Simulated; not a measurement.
# Te8MoW3: the cost of one run

Method: DFT PBE, scalar-relativistic, plane waves, PAW.

2 further runs of the same task are left out: 2 that didn't finish.

### 1 The starting structure

Symmetry: P-6m2, No. 187, hexagonal system. The conventional cell has a = 3.559 Å, b = 3.559 Å, c = 30.822 Å, α = 90.00°, β = 90.00°, γ = 120.00°. Te (site symmetry 3m) is surrounded by 3 Mo at 2.74 Å. Around Te (site symmetry 3m) lie 3 W at 2.74 Å. Mo (site symmetry -6m2) is surrounded by 6 Te at 2.74 Å. W (site symmetry 3m) has 6 Te at 2.74 Å as nearest neighbours. W (site symmetry -6m2) has 6 Te at 2.74 Å as nearest neighbours.

Coordinates:

```xyz
12
Lattice="3.5587 0.0000 0.0000 -1.7793 3.0819 0.0000 0.0000 0.0000 30.8223" Properties=species:S:1:pos:R:3 pbc="T T T"
Te    0.0000    2.0546   29.0149
Te    0.0000    2.0546   13.5968
Te    1.7793    1.0273   21.3139
Te    1.7793    1.0273    5.8796
Te    0.0000    2.0546    1.8073
Te    0.0000    2.0546   17.2255
Te    1.7793    1.0273   24.9426
Te    1.7793    1.0273    9.5084
Mo    1.7793    1.0273    0.0000
W     0.0000    2.0546   23.1282
W     0.0000    2.0546    7.6941
W     1.7793    1.0273   15.4111
```

The cell was relaxed beforehand at this level, from a generated guess; it is a trial structure. At a tolerance of 0.02 Å it has space group P-6m2 (No. 187); it has 28.17 Å³/atom, an uncorrected energy of -0.12 eV/atom over the elements.

### 2 Static run: bands, density of states and charges

Contents of input.yaml:

```yaml
crystal:
  lattice:
    - [3.5586973506, 0.0, 0.0]
    - [-1.7793486753, 3.08192231, 0.0]
    - [0.0, 0.0, 30.8222798348]
  atoms:
    - { symbol: Te, position: [0.3333333333, 0.6666666667, 0.9413624288] }
    - { symbol: Te, position: [0.3333333333, 0.6666666667, 0.4411352494] }
    - { symbol: Te, position: [0.6666666667, 0.3333333333, 0.6915079861] }
    - { symbol: Te, position: [0.6666666667, 0.3333333333, 0.1907595815] }
    - { symbol: Te, position: [0.3333333333, 0.6666666667, 0.0586375712] }
    - { symbol: Te, position: [0.3333333333, 0.6666666667, 0.5588647506] }
    - { symbol: Te, position: [0.6666666667, 0.3333333333, 0.8092404185] }
    - { symbol: Te, position: [0.6666666667, 0.3333333333, 0.3084920139] }
    - { symbol: Mo, position: [0.6666666667, 0.3333333333, 0.0] }
    - { symbol: W, position: [0.3333333333, 0.6666666667, 0.7503725668] }
    - { symbol: W, position: [0.3333333333, 0.6666666667, 0.2496274332] }
    - { symbol: W, position: [0.6666666667, 0.3333333333, 0.5] }
basis:
  ecutwfc: 420
kpoints:
  mp_grid: { grid: [12, 12, 1] }
  band_path:
    path:
      - [[0.0, 0.0, 0.0], [0.5, 0.0, 0.0], [0.33333333, 0.33333333, 0.0], [0.0, 0.0, 0.0], [0.0, 0.0, 0.5], [0.5, 0.0, 0.5], [0.33333333, 0.33333333, 0.5], [0.0, 0.0, 0.5]]
      - [[0.5, 0.0, 0.5], [0.5, 0.0, 0.0]]
      - [[0.33333333, 0.33333333, 0.5], [0.33333333, 0.33333333, 0.0]]
    npoints: 10
hamiltonian:
  xc: pbe
scf:
  occupations: { method: gaussian, width: 0.02 }
  n_extra_bands: 30
output:
  forces: true
  stress: true
  eigenvalues: true
  populations: true
  dos: { projected: true, de: 0.02, nscf_kmesh: { grid: [18, 18, 2] } }
  bader: false
  write_density: true
  write_potential: true
  elf: true
  volumetric_format: npy
```

Run with:

```console
$ dft run input.yaml --threads 4 --pin off --max-ram 8192MiB --backend cpu --events-out ev --progress --plain --runs-dir out
```

**Question.** How long does this run take on 4 threads of Intel Xeon at 2.70GHz, shared host, and how much memory does it need?

About 2.9 min, with a peak of 2.7 GiB.
